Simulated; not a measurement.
**H7NOSi2: atomisation energy from a Python script**

Wanted for H7NOSi2: an atomisation energy.

Program: an electronic-structure code, driven from Python. Level of theory: Hartree-Fock/def2-TZVP. These are calculated values, not measurements.

### 1 The system

Bond lengths: N1–Si2 1.676 Å, Si2–O3 1.649 Å, Si2–Si4 2.287 Å, N1–H5 1.048 Å, N1–H6 1.071 Å, Si2–H7 1.503 Å, O3–H8 1.009 Å, Si4–H9 1.456 Å, Si4–H10 1.478 Å, Si4–H11 1.576 Å. Angles (14 of 16 angles, heavy atoms first): N1–Si2–O3 100.6°, N1–Si2–Si4 117.8°, O3–Si2–Si4 113.3°, N1–Si2–H7 104.1°, O3–Si2–H7 110.0°, Si4–Si2–H7 110.4°, Si2–N1–H5 109.1°, Si2–N1–H6 109.0°, Si2–O3–H8 110.3°, Si2–Si4–H9 111.4°, Si2–Si4–H10 113.1°, Si2–Si4–H11 108.6°, H5–N1–H6 100.2°, H9–Si4–H10 112.4°.

No structure file is read: the coordinates are typed or built in the script.

### 2 The code

The input, tae.py:

```python
"""Energy to split H7NOSi2 into its atoms."""

from collections import Counter

import dft


def energy(molecule, charge=0, unpaired=0):
    calc = molecule.calculation().basis(gaussian="def2-TZVP").functional("hf")
    if charge:
        calc = calc.charge(charge)
    if unpaired:
        calc = calc.spin("collinear", total=unpaired)
    report = calc.run().report
    if report["published_state_doubts"]:
        print("  doubts:", report["published_state_doubts"])
    return report["free_energy_ev"]

GEOMETRY = """
N     0.59670    0.83320    1.44440
Si    0.56190   -0.33910    0.24730
O     0.11020   -1.65870    1.12740
Si   -0.77320    0.03460   -1.57170
H     0.88340    1.74800    1.02070
H    -0.40850    1.06570    1.73350
H     1.99830   -0.47170   -0.17600
H     0.59200   -1.66950    2.01360
H    -0.43870    1.29120   -2.22770
H    -0.79850   -1.10320   -2.51450
H    -2.25830    0.21250   -1.07650
"""


def main() -> None:
    geometry = dft.Crystal.molecule()
    for line in GEOMETRY.strip().splitlines():
        symbol, *xyz = line.split()
        geometry = geometry.atom(symbol, [float(v) for v in xyz])

    # unpaired electrons of the ground-state atoms
    unpaired = {"N": 3, "Si": 2, "O": 2, "H": 1}
    counts = Counter(site.symbol for site in geometry.cartesian_sites)
    atom_energy = {s: energy(dft.Crystal.molecule().atom(s, (0, 0, 0)), 0, unpaired[s]) for s in counts}
    whole = energy(geometry, 0, 0)
    for s, e in atom_energy.items():
        print(f"{s:2s} x{counts[s]}  {e:14.5f} eV")
    print(f"H7NOSi2: {whole:.5f} eV")
    split = sum(counts[s] * e for s, e in atom_energy.items()) - whole
    print(f"atomisation energy (no zero-point term): {96.485332 * split:.1f} kJ/mol, {split / sum(counts.values()):.3f} eV an atom")


if __name__ == "__main__":
    main()
```

### 3 Running it

Launch:

```bash
python tae.py
```

Standard output:

```text
N  x1     -1480.37413 eV
Si x2     -7860.03036 eV
O  x1     -2035.83685 eV
H  x7       -13.60052 eV
H7NOSi2: -19357.71007 eV
atomisation energy (no zero-point term): 2531.3 kJ/mol, 2.385 eV an atom
```

Wall time 1.8 s (1 thread of Intel Xeon 6975P-C (Granite Rapids), shared host); peak memory 0.35 GiB.

### 4 The runs side by side

The 5 runs, in the order started:

```tsv
run	system	unpaired or total moment	energy (eV)	<S²>	SCF cycles	CPU time (s)
1	N	3	-1480.3741	3.76	12	0.02
2	Si	2	-7860.0304	2.02	62	0.1
3	O	2	-2035.8368	2.01	34	0.04
4	H	1	-13.6005	0.75	8	0.01
5	H7NOSi2	not set	-19357.7101	0.00	11	1.2
```

Totals carry meaning only in balanced differences at one level of theory.

### 5 Summary of results

| quantity | value |
| --- | --- |
| atomisation energy, no zero point | 2531.3 kJ/mol |
| runs compared | 5 |

Zero-point motion and spin-orbit terms of the atoms are left out, and both would lower it. 2531.3 kJ/mol from the electronic energies, without the zero-point term. Caveats:
- Total energies depend on the basis set; only differences at equal settings carry meaning.
- The geometry is a force-field or estimated start, not a minimum of this method, and the basis set is short of its limit. All parts are taken at fixed geometry, without zero-point energy.
- Hartree-Fock leaves correlation out, so bond, atomisation and ionisation energies come out well too low.
